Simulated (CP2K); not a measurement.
**C2H6ClInS (SMILES C[S][In]([CH3])[Cl]): a chain of runs**

Aim: a structure relaxation (GFN2-xTB), then molecular dynamics (GFN2-xTB) of C2H6ClInS. 

The results are computed with CP2K 2026.2.

1 further run of the same task is left out (set aside as unsound or not needed).

**1. Starting point**

C2H6ClInS: 11 atoms, total charge 0, spin state singlet. As SMILES, `C[S][In]([CH3])[Cl]`. Geometry: a rough force-field guess. This is one conformer, not always the lowest. The run starts from this shape.

Bond lengths: C1–S2 1.850 Å, S2–In3 2.293 Å, In3–C4 1.967 Å, In3–Cl5 1.516 Å, C1–H6 1.154 Å, C1–H7 1.068 Å, C1–H8 1.103 Å, C4–H9 1.150 Å, C4–H10 1.040 Å, C4–H11 1.173 Å. Some angles: C1–S2–In3 107.8°, S2–In3–C4 113.0°, S2–In3–Cl5 86.4°, C4–In3–Cl5 108.1°, S2–C1–H6 104.5°, S2–C1–H7 109.0°, S2–C1–H8 107.7°, In3–C4–H9 119.8°, In3–C4–H10 121.6°, In3–C4–H11 78.2°.

**2. A structure relaxation at GFN2-xTB (run 1)**

File calc.inp:

```
&GLOBAL
    PROJECT_NAME calc
    RUN_TYPE GEO_OPT
    PRINT_LEVEL LOW
&END GLOBAL

&FORCE_EVAL
    METHOD Quickstep
    &DFT
        &QS
            METHOD XTB
            EPS_DEFAULT 1.0E-10
            &XTB
                GFN_TYPE TBLITE
                &TBLITE
                    METHOD GFN2
                &END TBLITE
                CHECK_ATOMIC_CHARGES F
            &END XTB
        &END QS
        &POISSON
            PERIODIC NONE
            POISSON_SOLVER ANALYTIC
        &END POISSON
        # SCF settings
        &SCF
            SCF_GUESS ATOMIC
            EPS_SCF 1.0E-06
            MAX_SCF 150
            ADDED_MOS 4
            &DIAGONALIZATION
                ALGORITHM STANDARD
            &END DIAGONALIZATION
            &MIXING
                METHOD DIRECT_P_MIXING
                ALPHA 0.4
            &END MIXING
        &END SCF
        &PRINT
            &MOMENTS
                PERIODIC F
                REFERENCE COM
                MAX_MOMENT 1
            &END MOMENTS
            &MULLIKEN OFF
            &END MULLIKEN
            &HIRSHFELD OFF
            &END HIRSHFELD
        &END PRINT
    &END DFT
    &SUBSYS
        # vacuum box
        &CELL
            ABC 12.6 11.3 11.4
            PERIODIC NONE
        &END CELL
        &COORD
            SCALED T
            C    0.39058730   0.47253540   0.59392105
            S    0.38676190   0.57384513   0.46650000
            In   0.53265079   0.53493363   0.35260526
            C    0.61655556   0.40003097   0.41001754
            Cl   0.57986508   0.64717257   0.40335965
            H    0.31575397   0.49626991   0.64739474
            H    0.38700000   0.38335841   0.56316667
            H    0.46260317   0.49333186   0.64489474
            H    0.61724603   0.37788053   0.50845614
            H    0.68424603   0.37119912   0.36636842
            H    0.54056349   0.35282743   0.37348246
        &END COORD
    &END SUBSYS
&END FORCE_EVAL

# ionic moves
&MOTION
    &GEO_OPT
        OPTIMIZER BFGS
        MAX_ITER 100
        MAX_FORCE 4.5E-04
        RMS_FORCE 3.0E-04
    &END GEO_OPT
    &PRINT
        &TRAJECTORY
            &EACH
                GEO_OPT 1
            &END EACH
        &END TRAJECTORY
        &FORCES ON
            &EACH
                GEO_OPT 1
            &END EACH
        &END FORCES
        &RESTART OFF
        &END RESTART
        &RESTART_HISTORY OFF
        &END RESTART_HISTORY
    &END PRINT
&END MOTION
```

Started as:

```
$ OMP_NUM_THREADS=1 cp2k.psmp -i calc.inp > calc.out 2>&1
```

Log:

```text
CP2K| version string:                                       CP2K version 2026.2
[...]
 GLOBAL| Method name                                                        CP2K
[...]
 GLOBAL| Run type                                                        GEO_OPT
[...]
                             - Atoms:                                         11
[...]
                             - Spherical basis functions:                     41
[...]
 Number of electrons:                                                         30
[...]
  *** SCF run converged in    21 steps ***
[...]
 ENERGY| Total FORCE_EVAL ( QS ) energy [hartree]            -15.409830788380100
[...]
 OPT| Step number                                                              0
[...]
 OPT| Total energy [hartree]                                      -15.4098307884
[...]
 OPT| Step number                                                             83
[...]
 OPT| Total energy [hartree]                                      -16.4087990698
[...]
 OPT| Step number                                                             84
[...]
 OPT| Total energy [hartree]                                      -16.4087997533
[...]
 ***                    GEOMETRY OPTIMIZATION COMPLETED                      ***
[...]
  *** SCF run converged in     4 steps ***
[...]
  Fermi energy:                                                -0.32192797721641
[...]
 TB_DIPOLE| Moment [Debye]         -0.33701881      -4.47805902       0.42060709
 TB_DIPOLE| Derivative [a.u.]       0.00000000       0.00000000       0.00000000
 ENERGY| Total FORCE_EVAL ( QS ) energy [hartree]            -16.408799753336393
[...]
```

Run time: 7.8 s. Hardware: 1 thread of Intel Xeon Platinum 8259CL at 2.50GHz (Skylake/Cascade Lake), shared host; peak memory 0.19 GiB.

Steps, from the record of the run:

| step | energy from the first frame kept (eV) | largest force (eV/Å) |
| --- | --- | --- |
| 1 | 0.0000 | 10.6067 |
| 5 | -3.6371 | 0.7817 |
| 9 | -3.7278 | 0.3879 |
| 13 | -3.7570 | 0.2467 |
| 17 | -3.7773 | 0.1837 |
| 21 | -3.8031 | 0.2652 |
| 25 | -3.8228 | 0.2020 |
| 29 | -3.8397 | 0.0760 |
| 33 | -3.8440 | 0.1016 |
| 37 | -3.8532 | 0.2275 |
| 41 | -3.8586 | 0.1472 |
| 45 | -3.8616 | 0.0508 |
| 49 | -3.8631 | 0.0923 |
| 53 | -3.8645 | 0.0270 |
| 57 | -3.8649 | 0.0444 |
| 61 | -3.8655 | 0.0165 |
| 65 | -3.8656 | 0.0151 |
| 69 | -3.8666 | 0.0625 |
| 73 | -3.8676 | 0.0318 |
| 77 | -3.8684 | 0.0491 |
| 81 | -3.8687 | 0.0347 |
| 85 | -3.8688 | 0.0105 |

After the run. Bond lengths: C1–S2 1.834 Å, S2–In3 2.450 Å, In3–C4 2.246 Å, In3–Cl5 2.311 Å, C1–H6 1.086 Å, C1–H7 1.087 Å, C1–H8 1.087 Å, C4–H9 1.086 Å, C4–H10 1.085 Å, C4–H11 1.087 Å. Some angles: C1–S2–In3 99.2°, S2–In3–C4 123.4°, S2–In3–Cl5 115.4°, C4–In3–Cl5 121.1°, S2–C1–H6 105.8°, S2–C1–H7 110.5°, S2–C1–H8 110.0°, In3–C4–H9 109.7°, In3–C4–H10 106.8°, In3–C4–H11 108.9°.

**3. Molecular dynamics at GFN2-xTB (NVE dynamics) (run 2)**

File molecule.inp:

```
&GLOBAL
  PROJECT_NAME molecule
  RUN_TYPE MD
  PRINT_LEVEL LOW
  SEED 40
&END GLOBAL

&MOTION
  &MD
    ENSEMBLE NVE
    STEPS 50
    TIMESTEP 0.5
    TEMPERATURE 500
  &END MD
  &PRINT
    &TRAJECTORY
      &EACH
        MD 1
      &END EACH
    &END TRAJECTORY
    &FORCES ON
      &EACH
        MD 1
      &END EACH
    &END FORCES
    &RESTART OFF
    &END RESTART
    &RESTART_HISTORY OFF
    &END RESTART_HISTORY
  &END PRINT
&END MOTION

&FORCE_EVAL
  METHOD Quickstep
  &DFT
    &QS
      METHOD XTB
      EPS_DEFAULT 1.0E-10
      &XTB
        GFN_TYPE TBLITE
        &TBLITE
          METHOD GFN2
        &END TBLITE
        CHECK_ATOMIC_CHARGES F
      &END XTB
    &END QS
    &POISSON
      PERIODIC NONE
      POISSON_SOLVER ANALYTIC
    &END POISSON
    &SCF
      SCF_GUESS ATOMIC
      EPS_SCF 1.0E-06
      MAX_SCF 150
      ADDED_MOS 4
      &DIAGONALIZATION
        ALGORITHM STANDARD
      &END DIAGONALIZATION
      &MIXING
        METHOD DIRECT_P_MIXING
        ALPHA 0.4
      &END MIXING
    &END SCF
    &PRINT
      &MOMENTS
        PERIODIC F
        REFERENCE COM
        MAX_MOMENT 1
      &END MOMENTS
      &MULLIKEN OFF
      &END MULLIKEN
      &HIRSHFELD OFF
      &END HIRSHFELD
    &END PRINT
  &END DFT
  &SUBSYS
    &CELL
      ABC 13.4 12.5 11.6
      PERIODIC NONE
    &END CELL
    &COORD
      SCALED T
      C    0.37494425   0.42237344   0.58920496
      S    0.40731821   0.56121160   0.55425418
      In   0.56331784   0.52989016   0.44940694
      C    0.62435799   0.36607864   0.41255228
      Cl   0.64527328   0.68196080   0.38703927
      H    0.29948045   0.42489304   0.62317608
      H    0.37692672   0.37290656   0.51212237
      H    0.42549433   0.39149952   0.65452004
      H    0.62245022   0.31803920   0.49055496
      H    0.70051955   0.37686136   0.38297832
      H    0.57948642   0.32902760   0.34547996
    &END COORD
  &END SUBSYS
&END FORCE_EVAL
```

Started as:

```
$ OMP_NUM_THREADS=1 cp2k.psmp molecule.inp > molecule.out
```

Log:

```text
CP2K| version string:                                       CP2K version 2026.2
[...]
 GLOBAL| Method name                                                        CP2K
[...]
 GLOBAL| Run type                                                             MD
[...]
                             - Atoms:                                         11
[...]
                             - Spherical basis functions:                     41
[...]
 Number of electrons:                                                         30
[...]
  *** SCF run converged in    19 steps ***
[...]
 ENERGY| Total FORCE_EVAL ( QS ) energy [hartree]            -16.408799753453536
[...]
 MD| Step number                                                               1
[...]
  *** SCF run converged in    12 steps ***
[...]
  Fermi energy:                                                -0.32389297988777
[...]
 TB_DIPOLE| Moment [Debye]         -0.31247979      -4.32346535       0.82966021
 TB_DIPOLE| Derivative [a.u.]      -0.00000712       0.00004532      -0.00005810
 ENERGY| Total FORCE_EVAL ( QS ) energy [hartree]            -16.398066699375338
[...]
 MD| Temperature [K]                             251.411748           359.084591
[...]
```

Wall time 5.7 s (1 thread of Intel Xeon Platinum 8259CL at 2.50GHz (Skylake/Cascade Lake), shared host); peak memory 0.19 GiB.

The path in brief:

| step | potential energy change (eV) | largest force (eV/Å) | temperature (K) |
| --- | --- | --- | --- |
| 0 | 0.0000 | 0.0105 | 500 |
| 3 | 0.0927 | 1.7971 | 422 |
| 6 | 0.1955 | 2.4564 | 335 |
| 9 | 0.1549 | 1.9274 | 369 |
| 12 | 0.0850 | 0.5639 | 427 |
| 15 | 0.1633 | 1.7459 | 361 |
| 18 | 0.2201 | 2.7321 | 314 |
| 21 | 0.0900 | 1.3273 | 423 |
| 24 | 0.0877 | 0.8585 | 425 |
| 27 | 0.2117 | 1.7613 | 320 |
| 30 | 0.2346 | 1.8457 | 301 |
| 33 | 0.1514 | 1.0471 | 371 |
| 36 | 0.1608 | 1.6570 | 362 |
| 39 | 0.2763 | 3.0343 | 265 |
| 42 | 0.2016 | 2.1072 | 328 |
| 45 | 0.1149 | 0.6958 | 401 |
| 48 | 0.2189 | 2.1600 | 314 |
| 50 | 0.2921 | 2.6300 | 251 |

**4. Summary of results**

```
                                                  quantity         value
                  run 1, GFN2-xTB: total energy at the end  -16.40880 Eh
run 1, GFN2-xTB: dipole moment (from atomic charges alone)        4.51 D
       run 2, GFN2-xTB: potential energy of the last frame  -16.39807 Eh
```

What this shows: The dipole (run 1, GFN2-xTB) comes from point charges on the atoms alone, without atomic dipoles, so it is partial. The optimisation (run 1, GFN2-xTB) took 84 steps and changed the energy by -27.183 eV. The run spans only 25 fs, so it is not equilibrated: the temperature averages 332 K over its second half, against 500 K at the start, as kinetic energy flows into the vibrations of a start near a minimum.
